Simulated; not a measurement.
# CaFI: the cell at several levels of theory, part 2 of 3

The system is CaFI as a Janus 2H monolayer, a generated structure that needn't be the ground state.

Plane waves.

## (4) Relaxing with PBEsol

It starts from the cell of step 2.

Input file input.yaml:

```yaml
crystal:
  lattice:
    - [3.8997363239, 0.0, 0.0]
    - [-1.949868162, 3.3772707246, 0.0]
    - [0.0, 0.0, 30.5167923184]
  atoms:
    - { symbol: Ca, position: [0.3333333333, 0.6666666667, 0.3076106416] }
    - { symbol: F, position: [0.6666666667, 0.3333333333, 0.3397238968] }
    - { symbol: I, position: [0.6666666667, 0.3333333333, 0.2374242434] }
  periodic: [true, true, false]
kpoints:
  mp_grid: { grid: [12, 12, 1] }
hamiltonian:
  xc: pbesol
scf:
  occupations: { method: fermi_dirac, width: 0.02 }
relax:
  f_tol: 0.005
  cell: {}
```

Started as:

```
> dft run input.yaml --threads 4 --pin off --max-ram 5529MiB --backend cpu --events-out ev --progress --plain --runs-dir out
```

The program printed:

```text
Warning: RAYON_NUM_THREADS=4 ignored (pool sized by the plan → 4); use --threads N
Engine: dft, aarch64-unknown-linux-gnu
Pseudopotentials: kind: paw
Pseudopotential: Ca, paw, valence charge 10, recommended cutoff 420 eV (normal), Ca.paw
Pseudopotential: F, paw, valence charge 7, recommended cutoff 420 eV (normal), F.paw
Pseudopotential: I, paw, valence charge 17, recommended cutoff 420 eV (normal), I.paw
Functional definition: PBEsol
  exchange = pbesol_x
  correlation = pbesol_c
Crystal: 3 atoms, lattice volume = 401.920 Å³
Basis set: ecut = 420 eV, 7961 PW (Γ), exchange–correlation on 54×54×432 points (8 copies of the dense FFT grid, shifted against one another)
Bands: 21, of which v1, the nominal top of the filled ones, is band 17 counted from 1 (16 counted from 0)
Symmetry: 6 space group operations
Space group: P3m1 (ITA 156), of the structure as read, at distance tolerance 7.4e-5 Å
k-points: 19 of 144 (time reversal used)
Non-local potential: Ca, projectors of the file, l = 0: 3, l = 1: 2, l = 2: 2
Non-local potential: F, projectors of the file, l = 0: 2, l = 1: 2, l = 2: 1
Non-local potential: I, projectors of the file, l = 0: 2, l = 1: 2, l = 2: 2, l = 3: 2
PAW form: soft (Blöchl's): semilocal exchange-correlation on the pseudo side does not see the compensation charge
PAW frozen core: Ca, regenerated for the run's functional, and the local potential with it (the file was generated under x = pbe(κ = 0.804, μ = 0.2195149727645171), c = pbe(β = 0.06672455060314922))
PAW frozen core: F, regenerated for the run's functional, and the local potential with it (the file was generated under x = pbe(κ = 0.804, μ = 0.2195149727645171), c = pbe(β = 0.06672455060314922))
PAW frozen core: I, regenerated for the run's functional, and the local potential with it (the file was generated under x = pbe(κ = 0.804, μ = 0.2195149727645171), c = pbe(β = 0.06672455060314922))
PAW one-centre angular grid: Ca, 110 points (default); XC on 64 Gauss nodes
PAW one-centre angular grid: F, 110 points (default); XC on 64 Gauss nodes
PAW one-centre angular grid: I, 590 points (default); XC on 64 Gauss nodes
Initial density: superposition of atomic densities (neutral atoms: chi_scale 0, normalization atom), corrected by the library's trained network
Initial wavefunctions: pseudopotential atomic-orbital guess
Functional: x = pbesol(κ = 0.804, μ = 0.12345679012345678), c = pbesol(β = 0.046)
SCF iter   1: F=—  HF=-10030.910307 eV  |F-HF|=—  |Δ(HF+E_count)|=         —  Δρ=3.44e-3  dr2=8.30e-2  ethr=1.77e-3  ⟨swp⟩=21.9  Hψ=4195  notcnv=0
preconditioner: auto → none  [insulator: Δε(μ)=1.982 eV  Ē_g=8.229 eV  σ=0.020 eV  W_gap=1.00  n_scr=16 (ndim 8)  ℏωp=6.9 eV  f_vac=0.788  D(μ)=0.00/eV (n_scr^D=0)  ε∞_Penn≈1.7]
SCF iter   2: F=—  HF=-10030.920747 eV  |F-HF|=—  |Δ(HF+E_count)|=   1.04e-2  Δρ=2.54e-3  dr2=1.38e-1  ethr=2.44e-4  ⟨swp⟩=5.4  Hψ=1211  notcnv=0  defer=1
SCF iter   3: F=—  HF=-10030.894391 eV  |F-HF|=—  |Δ(HF+E_count)|=   2.64e-2  Δρ=9.01e-4  dr2=3.00e-3  ethr=2.44e-4  ⟨swp⟩=4.1  Hψ=644  notcnv=0
SCF iter   4: F=—  HF=-10030.894802 eV  |F-HF|=—  |Δ(HF+E_count)|=   4.11e-4  Δρ=4.38e-4  dr2=5.38e-4  ethr=8.81e-6  ⟨swp⟩=3.6  Hψ=1069  notcnv=0  defer=1
SCF iter   5: F=—  HF=-10030.895218 eV  |F-HF|=—  |Δ(HF+E_count)|=   4.16e-4  Δρ=1.19e-4  dr2=3.38e-5  ethr=1.58e-6  ⟨swp⟩=2.7  Hψ=722  notcnv=0
SCF iter   6: F=—  HF=-10030.895447 eV  |F-HF|=—  |Δ(HF+E_count)|=   2.29e-4  Δρ=3.36e-5  dr2=4.09e-6  ethr=9.95e-8  ⟨swp⟩=3.6  Hψ=782  notcnv=0
SCF iter   7: F=—  HF=-10030.895466 eV  |F-HF|=—  |Δ(HF+E_count)|=   1.91e-5  Δρ=6.38e-6  dr2=1.03e-7  ethr=1.20e-8  ⟨swp⟩=2.9  Hψ=666  notcnv=0
SCF iter   8: F=-10030.895467 eV  HF=-10030.895467 eV  |F-HF|=3.06e-8  |Δ(HF+E_count)|=   6.71e-7  Δρ=1.96e-6  dr2=1.15e-8  ethr=2.94e-10  ⟨swp⟩=6.4  Hψ=1599  notcnv=0
SCF 1 converged in 8 iterations: F = -10030.895467 eV  dr2 = 1.15e-8
relax step   1: F+E_penalty+E_count = -10030.89546718 eV  Δ(F+E_penalty+E_count) = +0.000e0 eV  max|allowed force component| = 2.217e-1 eV/Å  Δτ_max = 0.0000 Å  P = -1.163 N/m  Ω = 401.920 Å³  fix = [c, alpha, beta]  reactions: c +0.000 N/m  (8 SCF iters, dr2 threshold 1.00e-7 eV, accepted)
Crystal: 3 atoms, lattice volume = 395.000 Å³
Basis set: ecut = 420 eV, 7745 PW (Γ), exchange–correlation on 54×54×432 points (8 copies of the dense FFT grid, shifted against one another)
Initial density: handed on by an earlier stage of this run
Initial wavefunctions: those handed on with the density
iter 1 solved again at ethr=6.76e-5 eV; its pass at ethr=3.10e-3 eV (dr2=2.30e-2 eV) is discarded
SCF iter   1: F=—  HF=-10030.916534 eV  |F-HF|=—  |Δ(HF+E_count)|=         —  Δρ=1.43e-3  dr2=2.32e-2  ethr=6.76e-5  ⟨swp⟩=3.6  Hψ=3386  notcnv=0
preconditioner: auto → none  [insulator: Δε(μ)=2.240 eV  Ē_g=8.508 eV  σ=0.020 eV  W_gap=1.00  n_scr=16 (ndim 8)  ℏωp=7.0 eV  f_vac=0.789  D(μ)=0.00/eV (n_scr^D=0)  ε∞_Penn≈1.7]
SCF iter   2: F=—  HF=-10030.917420 eV  |F-HF|=—  |Δ(HF+E_count)|=   8.87e-4  Δρ=1.12e-3  dr2=3.92e-2  ethr=6.76e-5  ⟨swp⟩=6.8  Hψ=1056  notcnv=0  defer=5
SCF iter   3: F=—  HF=-10030.910569 eV  |F-HF|=—  |Δ(HF+E_count)|=   6.85e-3  Δρ=4.84e-4  dr2=7.23e-4  ethr=6.76e-5  ⟨swp⟩=4.7  Hψ=852  notcnv=0  defer=2
SCF iter   4: F=—  HF=-10030.910385 eV  |F-HF|=—  |Δ(HF+E_count)|=   1.84e-4  Δρ=1.77e-4  dr2=4.14e-5  ethr=2.13e-6  ⟨swp⟩=3.1  Hψ=746  notcnv=0
SCF iter   5: F=—  HF=-10030.910459 eV  |F-HF|=—  |Δ(HF+E_count)|=   7.40e-5  Δρ=7.23e-5  dr2=8.67e-6  ethr=1.22e-7  ⟨swp⟩=2.7  Hψ=665  notcnv=0
SCF iter   6: F=—  HF=-10030.910463 eV  |F-HF|=—  |Δ(HF+E_count)|=   3.70e-6  Δρ=2.33e-5  dr2=8.64e-7  ethr=2.55e-8  ⟨swp⟩=2.8  Hψ=674  notcnv=0
SCF iter   7: F=-10030.910464 eV  HF=-10030.910464 eV  |F-HF|=7.07e-8  |Δ(HF+E_count)|=   9.21e-7  Δρ=4.70e-6  dr2=5.35e-8  ethr=8.82e-10  ⟨swp⟩=6.5  Hψ=1668  notcnv=0
SCF 2 converged in 7 iterations: F = -10030.910464 eV  dr2 = 5.35e-8
relax step   2: F+E_penalty+E_count = -10030.91046382 eV  Δ(F+E_penalty+E_count) = -1.500e-2 eV  max|allowed force component| = 1.926e-1 eV/Å  Δτ_max = 0.0480 Å  P = -0.436 N/m  Ω = 395.000 Å³  energy of the carried Pulay correction = +1.484e-3 eV  fix = [c, alpha, beta]  reactions: c -0.000 N/m  (7 SCF iters, dr2 threshold 3.00e-7 eV, accepted)
Crystal: 3 atoms, lattice volume = 389.797 Å³
Basis set: ecut = 420 eV, 7565 PW (Γ), exchange–correlation on 54×54×432 points (8 copies of the dense FFT grid, shifted against one another)
iter 1 solved again at ethr=3.34e-6 eV; its pass at ethr=3.10e-3 eV (dr2=1.14e-3 eV) is discarded
SCF iter   1: F=—  HF=-10030.919195 eV  |F-HF|=—  |Δ(HF+E_count)|=         —  Δρ=5.48e-4  dr2=1.11e-3  ethr=3.34e-6  ⟨swp⟩=3.6  Hψ=3525  notcnv=0  defer=1
preconditioner: auto → none  [insulator: Δε(μ)=2.113 eV  Ē_g=8.578 eV  σ=0.020 eV  W_gap=1.00  n_scr=16 (ndim 8)  ℏωp=7.0 eV  f_vac=0.787  D(μ)=0.00/eV (n_scr^D=0)  ε∞_Penn≈1.7]
SCF iter   2: F=—  HF=-10030.918936 eV  |F-HF|=—  |Δ(HF+E_count)|=   2.59e-4  Δρ=2.88e-4  dr2=1.51e-4  ethr=3.26e-6  ⟨swp⟩=2.5  Hψ=596  notcnv=0
SCF iter   3: F=—  HF=-10030.919028 eV  |F-HF|=—  |Δ(HF+E_count)|=   9.22e-5  Δρ=1.56e-4  dr2=7.36e-5  ethr=4.46e-7  ⟨swp⟩=3.1  Hψ=740  notcnv=0  defer=1
SCF iter   4: F=—  HF=-10030.919022 eV  |F-HF|=—  |Δ(HF+E_count)|=   6.12e-6  Δρ=4.64e-5  dr2=1.14e-5  ethr=2.16e-7  ⟨swp⟩=2.5  Hψ=648  notcnv=0
SCF iter   5: F=—  HF=-10030.919025 eV  |F-HF|=—  |Δ(HF+E_count)|=   2.60e-6  Δρ=3.16e-5  dr2=1.27e-5  ethr=3.34e-8  ⟨swp⟩=3.5  Hψ=676  notcnv=0
SCF iter   6: F=—  HF=-10030.919023 eV  |F-HF|=—  |Δ(HF+E_count)|=   1.10e-6  Δρ=1.30e-5  dr2=2.23e-6  ethr=3.34e-8  ⟨swp⟩=2.1  Hψ=447  notcnv=0
SCF iter   7: F=-10030.919023 eV  HF=-10030.919023 eV  |F-HF|=1.38e-7  |Δ(HF+E_count)|=   1.12e-7  Δρ=3.26e-6  dr2=2.05e-7  ethr=8.82e-10  ⟨swp⟩=5.2  Hψ=1820  notcnv=0
SCF 3 converged in 7 iterations: F = -10030.919023 eV  dr2 = 2.05e-7
relax step   3: F+E_penalty+E_count = -10030.91902325 eV  Δ(F+E_penalty+E_count) = -8.559e-3 eV  max|allowed force component| = 3.164e-2 eV/Å  Δτ_max = 0.0243 Å  P = -0.154 N/m  Ω = 389.797 Å³  energy of the carried Pulay correction = +2.617e-3 eV  fix = [c, alpha, beta]  reactions: c -0.000 N/m  (7 SCF iters, dr2 threshold 3.00e-7 eV, accepted)
Crystal: 3 atoms, lattice volume = 387.520 Å³
Basis set: ecut = 420 eV, 7541 PW (Γ), exchange–correlation on 54×54×432 points (8 copies of the dense FFT grid, shifted against one another)
iter 1 solved again at ethr=5.32e-7 eV; its pass at ethr=3.10e-3 eV (dr2=1.81e-4 eV) is discarded
SCF iter   1: F=—  HF=-10030.919905 eV  |F-HF|=—  |Δ(HF+E_count)|=         —  Δρ=1.17e-4  dr2=1.09e-4  ethr=5.32e-7  ⟨swp⟩=4.2  Hψ=3456  notcnv=0
preconditioner: auto → none  [insulator: Δε(μ)=2.079 eV  Ē_g=8.587 eV  σ=0.020 eV  W_gap=1.00  n_scr=16 (ndim 8)  ℏωp=7.1 eV  f_vac=0.787  D(μ)=0.00/eV (n_scr^D=0)  ε∞_Penn≈1.7]
SCF iter   2: F=—  HF=-10030.919893 eV  |F-HF|=—  |Δ(HF+E_count)|=   1.24e-5  Δρ=6.41e-5  dr2=2.77e-5  ethr=3.20e-7  ⟨swp⟩=2.1  Hψ=541  notcnv=0
SCF iter   3: F=—  HF=-10030.919981 eV  |F-HF|=—  |Δ(HF+E_count)|=   8.81e-5  Δρ=4.84e-5  dr2=5.52e-5  ethr=8.14e-8  ⟨swp⟩=3.6  Hψ=789  notcnv=0
SCF iter   4: F=—  HF=-10030.919974 eV  |F-HF|=—  |Δ(HF+E_count)|=   7.06e-6  Δρ=1.90e-5  dr2=3.51e-6  ethr=8.14e-8  ⟨swp⟩=2.6  Hψ=570  notcnv=0
SCF iter   5: F=—  HF=-10030.919974 eV  |F-HF|=—  |Δ(HF+E_count)|=   2.20e-7  Δρ=6.74e-6  dr2=1.18e-7  ethr=1.03e-8  ⟨swp⟩=2.7  Hψ=576  notcnv=0
SCF iter   6: F=-10030.919974 eV  HF=-10030.919974 eV  |F-HF|=2.73e-8  |Δ(HF+E_count)|=   9.51e-8  Δρ=3.82e-6  dr2=4.67e-8  ethr=1.84e-10  ⟨swp⟩=6.8  Hψ=1717  notcnv=0
SCF 4 converged in 6 iterations: F = -10030.919974 eV  dr2 = 4.67e-8
relax step   4: F+E_penalty+E_count = -10030.91997407 eV  Δ(F+E_penalty+E_count) = -9.508e-4 eV  max|allowed force component| = 1.700e-2 eV/Å  Δτ_max = 0.0055 Å  P = +0.006 N/m  Ω = 387.520 Å³  energy of the carried Pulay correction = +3.118e-3 eV  fix = [c, alpha, beta]  reactions: c +0.000 N/m  (6 SCF iters, dr2 threshold 6.26e-8 eV, accepted)
Crystal: 3 atoms, lattice volume = 387.541 Å³
iter 1 solved again at ethr=1.29e-7 eV; its pass at ethr=3.10e-3 eV (dr2=4.39e-5 eV) is discarded
SCF iter   1: F=—  HF=-10030.919913 eV  |F-HF|=—  |Δ(HF+E_count)|=         —  Δρ=3.93e-5  dr2=4.49e-5  ethr=1.29e-7  ⟨swp⟩=3.3  Hψ=2876  notcnv=0
preconditioner: auto → none  [insulator: Δε(μ)=2.075 eV  Ē_g=8.586 eV  σ=0.020 eV  W_gap=1.00  n_scr=16 (ndim 8)  ℏωp=7.1 eV  f_vac=0.788  D(μ)=0.00/eV (n_scr^D=0)  ε∞_Penn≈1.7]
SCF iter   2: F=—  HF=-10030.919922 eV  |F-HF|=—  |Δ(HF+E_count)|=   8.97e-6  Δρ=6.03e-5  dr2=9.30e-5  ethr=1.29e-7  ⟨swp⟩=3.4  Hψ=732  notcnv=0
SCF iter   3: F=—  HF=-10030.919905 eV  |F-HF|=—  |Δ(HF+E_count)|=   1.67e-5  Δρ=1.58e-5  dr2=4.96e-6  ethr=1.29e-7  ⟨swp⟩=3.6  Hψ=716  notcnv=0
SCF iter   4: F=—  HF=-10030.919984 eV  |F-HF|=—  |Δ(HF+E_count)|=   7.88e-5  Δρ=6.44e-6  dr2=1.11e-7  ethr=1.46e-8  ⟨swp⟩=2.6  Hψ=556  notcnv=0
SCF iter   5: F=—  HF=-10030.919984 eV  |F-HF|=—  |Δ(HF+E_count)|=   1.31e-8  Δρ=3.23e-6  dr2=2.88e-8  ethr=5.31e-11  ⟨swp⟩=7.6  Hψ=1820  notcnv=0
SCF iter   6: F=-10030.919984 eV  HF=-10030.919984 eV  |F-HF|=2.72e-9  |Δ(HF+E_count)|=   1.27e-8  Δρ=1.13e-6  dr2=2.36e-9  ethr=5.31e-11  ⟨swp⟩=5.2  Hψ=1437  notcnv=0
SCF 5 converged in 6 iterations: F = -10030.919984 eV  dr2 = 2.36e-9
relax step   5: F+E_penalty+E_count = -10030.91998391 eV  Δ(F+E_penalty+E_count) = -9.844e-6 eV  max|allowed force component| = 5.894e-3 eV/Å  Δτ_max = 0.0017 Å  P = +0.005 N/m  Ω = 387.541 Å³  energy of the carried Pulay correction = +3.113e-3 eV  fix = [c, alpha, beta]  reactions: c +0.000 N/m  (6 SCF iters, dr2 threshold 1.81e-8 eV, accepted)
Crystal: 3 atoms, lattice volume = 387.606 Å³
iter 1 solved again at ethr=1.08e-8 eV; its pass at ethr=3.10e-3 eV (dr2=3.68e-6 eV) is discarded
SCF iter   1: F=—  HF=-10030.919894 eV  |F-HF|=—  |Δ(HF+E_count)|=         —  Δρ=1.13e-5  dr2=3.88e-6  ethr=1.08e-8  ⟨swp⟩=4.6  Hψ=3199  notcnv=0
preconditioner: auto → none  [insulator: Δε(μ)=2.085 eV  Ē_g=8.587 eV  σ=0.020 eV  W_gap=1.00  n_scr=16 (ndim 8)  ℏωp=7.1 eV  f_vac=0.788  D(μ)=0.00/eV (n_scr^D=0)  ε∞_Penn≈1.7]
SCF iter   2: F=—  HF=-10030.919897 eV  |F-HF|=—  |Δ(HF+E_count)|=   2.45e-6  Δρ=1.87e-5  dr2=9.77e-6  ethr=1.08e-8  ⟨swp⟩=3.1  Hψ=849  notcnv=0
SCF iter   3: F=—  HF=-10030.919895 eV  |F-HF|=—  |Δ(HF+E_count)|=   2.18e-6  Δρ=3.56e-6  dr2=1.75e-7  ethr=1.08e-8  ⟨swp⟩=3.8  Hψ=778  notcnv=0
SCF iter   4: F=—  HF=-10030.919972 eV  |F-HF|=—  |Δ(HF+E_count)|=   7.71e-5  Δρ=1.31e-6  dr2=4.09e-9  ethr=5.13e-10  ⟨swp⟩=3.1  Hψ=614  notcnv=0
SCF iter   5: F=-10030.919972 eV  HF=-10030.919972 eV  |F-HF|=1.35e-9  |Δ(HF+E_count)|=   8.61e-9  Δρ=5.76e-7  dr2=7.00e-10  ethr=6.38e-12  ⟨swp⟩=6.8  Hψ=1720  notcnv=0
SCF 6 converged in 5 iterations: F = -10030.919972 eV  dr2 = 7.00e-10
relax step   6: F+E_penalty+E_count = -10030.91997184 eV  Δ(F+E_penalty+E_count) = +1.207e-5 eV  max|allowed force component| = 3.039e-5 eV/Å  Δτ_max = 0.0004 Å  P = -0.000 N/m  Ω = 387.606 Å³  energy of the carried Pulay correction = +3.099e-3 eV  fix = [c, alpha, beta]  reactions: c -0.000 N/m  (5 SCF iters, dr2 threshold 2.17e-9 eV, accepted)
Initial wavefunctions: pseudopotential atomic-orbital guess (no wavefunctions were taken with the density)
iter 1 solved again at ethr=3.79e-6 eV; its pass at ethr=3.10e-3 eV (dr2=1.29e-3 eV) is discarded
SCF iter   1: F=—  HF=-10030.917468 eV  |F-HF|=—  |Δ(HF+E_count)|=         —  Δρ=8.21e-5  dr2=3.84e-6  ethr=3.79e-6  ⟨swp⟩=4.2  Hψ=5360  notcnv=0  defer=1
eigensolver tolerance schedule: the retry pair's looser diagonalisation over-reported the residual by 334.38 of it (diagonalisation noise at 0.69 of the residual, at the tolerance the schedule requests for it); recorded, not acted on — ethr = c·dr2/N_el stays at c = 1.0e-1
preconditioner: auto → none  [insulator: Δε(μ)=2.082 eV  Ē_g=8.586 eV  σ=0.020 eV  W_gap=1.00  n_scr=16 (ndim 8)  ℏωp=7.1 eV  f_vac=0.788  D(μ)=0.00/eV (n_scr^D=0)  ε∞_Penn≈1.7]
SCF iter   2: F=—  HF=-10030.917476 eV  |F-HF|=—  |Δ(HF+E_count)|=   8.03e-6  Δρ=3.73e-5  dr2=2.09e-6  ethr=1.13e-8  ⟨swp⟩=4.3  Hψ=1084  notcnv=0
SCF iter   3: F=—  HF=-10030.917554 eV  |F-HF|=—  |Δ(HF+E_count)|=   7.76e-5  Δρ=2.39e-5  dr2=9.78e-7  ethr=6.16e-9  ⟨swp⟩=2.1  Hψ=600  notcnv=0
SCF iter   4: F=—  HF=-10030.917554 eV  |F-HF|=—  |Δ(HF+E_count)|=   1.83e-7  Δρ=5.10e-6  dr2=6.33e-7  ethr=2.88e-9  ⟨swp⟩=2.9  Hψ=706  notcnv=0
SCF iter   5: F=—  HF=-10030.917554 eV  |F-HF|=—  |Δ(HF+E_count)|=   9.49e-8  Δρ=1.84e-6  dr2=4.85e-9  ethr=1.86e-9  ⟨swp⟩=2.3  Hψ=472  notcnv=0
SCF iter   6: F=—  HF=-10030.917554 eV  |F-HF|=—  |Δ(HF+E_count)|=   5.07e-9  Δρ=1.00e-6  dr2=1.48e-9  ethr=1.43e-11  ⟨swp⟩=3.3  Hψ=853  notcnv=0
SCF iter   7: F=—  HF=-10030.917554 eV  |F-HF|=—  |Δ(HF+E_count)|=  1.07e-10  Δρ=2.67e-7  dr2=1.00e-10  ethr=4.35e-12  ⟨swp⟩=3.4  Hψ=774  notcnv=0
SCF iter   8: F=-10030.917554 eV  HF=-10030.917554 eV  |F-HF|=2.73e-11  |Δ(HF+E_count)|=  7.64e-11  Δρ=1.97e-8  dr2=1.45e-12  ethr=1.00e-12  ⟨swp⟩=9.2  Hψ=2326  notcnv=0
SCF 7 converged in 8 iterations: F = -10030.917554 eV  dr2 = 1.45e-12
relax step   7: F+E_penalty+E_count = -10030.91755402 eV  Δ(F+E_penalty+E_count) = +2.418e-3 eV  max|allowed force component| = 2.071e-4 eV/Å  Δτ_max = 0.0000 Å  P = -0.045 N/m  Ω = 387.606 Å³  fix = [c, alpha, beta]  reactions: c -0.000 N/m  stress off target by 4.51e-2 N/m on what of the cell is left free  SCF on the basis re-selected at this cell (its energy is not comparable with the rows above)  (8 SCF iters)
basis re-selected at this cell: Δ(F+E_penalty+E_count) = +2.418e-3 eV, ΔP = -0.045 N/m vs the last step (what re-selecting the basis moved, of the pressure what is left beyond the Pulay correction that the steps carried, after the strain that the cell walked since its last selection, with what the two solves' SCF thresholds leave and, on support functions, any second-order correction that the steps lacked; it is no measure of the basis error at this ecutwfc). This SCF's stress stands 4.51e-2 N/m from its target on what of the cell is left free (relax.cell.stress_2d_tol is 5.00e-2 N/m) and its largest allowed force component is 2.07e-4 eV/Å (relax.f_tol is 5.00e-3 eV/Å): within both
SCF converged after 8 iterations
Free energy (F): -10030.917554 eV
Harris-Foulkes:  -10030.917554 eV  (|F-HF|=2.73e-11)
Internal energy: -10030.917554 eV  (E = F + TS)
E sigma→0 (E₀):  -10030.917554 eV
Fermi energy:    -3.782287 eV
--- Per-component energies (eV) ---
  E_band       = -930.594823
  E_kinetic    = 674.070470
  E_local      = -52885.952520  (includes V_loc(G=0)·N_el)
  E_nonlocal   = 49.559599
  E_hartree    = 26090.379990
  E_xc         = -342.538050
  E_vxc        = -401.294294  (∫ρ·V_xc dr)
  E_paw        = -5766.981129  (= ΣΔE_a)
  E_vpaw       = -547.740059  (= ΣTr[D̂ρ^β])
  E_aug_tail   = 0.001941  (compensation charges beyond the density's cutoff)
  E_ewald      = 22149.968767
  E_core_change = 0.573379  (= ΣΔE_core)
  E_smearing   = -0.000000  (= −TS)
  E_closure    = -0.000000  (closes the sum)
  Σ components = -10030.917554   (vs F -10030.917554, Δ=0.00e0)
--- Forces (eV/Å), atoms counted from 1 ---
  atom   1  Ca    -0.00000000     0.00000000     0.00014652
  atom   2  F      0.00000000     0.00000000    -0.00020708
  atom   3  I     -0.00000000    -0.00000000     0.00006062
  max |Σ_I F_I| component: 5.85e-8 eV/Å
--- 2D stress c σ (N/m, compression-positive) ---
       -0.045054      -0.000000      -0.000000
       -0.000000      -0.045054       0.000000
       -0.000000       0.000000      -0.000000
  P = ½ c Tr σ = -0.0451 N/m
--- Relaxed structure (6 steps of the walk, 6 accepted, 1 SCFs on fresh bases) ---
  F+E_penalty+E_count = -10030.91755402 eV   max|allowed force component| = 2.071e-4 eV/Å   (the final SCF, on the basis selected at the relaxed cell)
  cell:  # Å, volume = 387.6063 Å³
    - [3.8296637055401397, 2.8348719218516188e-11, -2.302440398614996e-131]
    - [-1.9148318527946206, 3.3165860569348347, 6.859594121896497e-131]
    - [-1.8017396468696564e-130, 5.158048485813201e-130, 30.5167923184]
  atoms:
    - { symbol: Ca, position: [0.33333333333333337, 0.6666666666666667, 0.3076158111765689] }
    - { symbol: F, position: [0.6666666666666667, 0.33333333333333337, 0.3391105305217788] }
    - { symbol: I, position: [0.6666666666666667, 0.33333333333333337, 0.23803244010165253] }
```

Wall time 26 s (4 threads of Arm Neoverse V1, shared host); peak memory 0.66 GiB.

Step by step:

```tsv
step	energy change (meV/atom)	largest force (eV/Å)	area (Å²/atom)
1	0.0	0.2217	4.390
2	-5.0	0.1926	4.315
3	-7.9	0.0316	4.258
4	-8.2	0.0170	4.233
5	-8.2	0.0059	4.233
6	-8.2	0.0000	4.234
7	-7.4	0.0002	4.234
```

The table lists every geometry solved, with passes on a fresh basis, whose energies don't compare exactly with the rows above.

|  | before | after | change |
| --- | --- | --- | --- |
| a (Å) | 3.900 | 3.830 | -1.80 % |
| area (Å²/atom) | 4.390 | 4.234 | -3.56 % |
| shortest distance (Å) | 2.456 | 2.411 | -1.82 % |
| thickness (Å) | 3.122 | 3.085 | -0.037 Å |

[end of part 2 of 3]
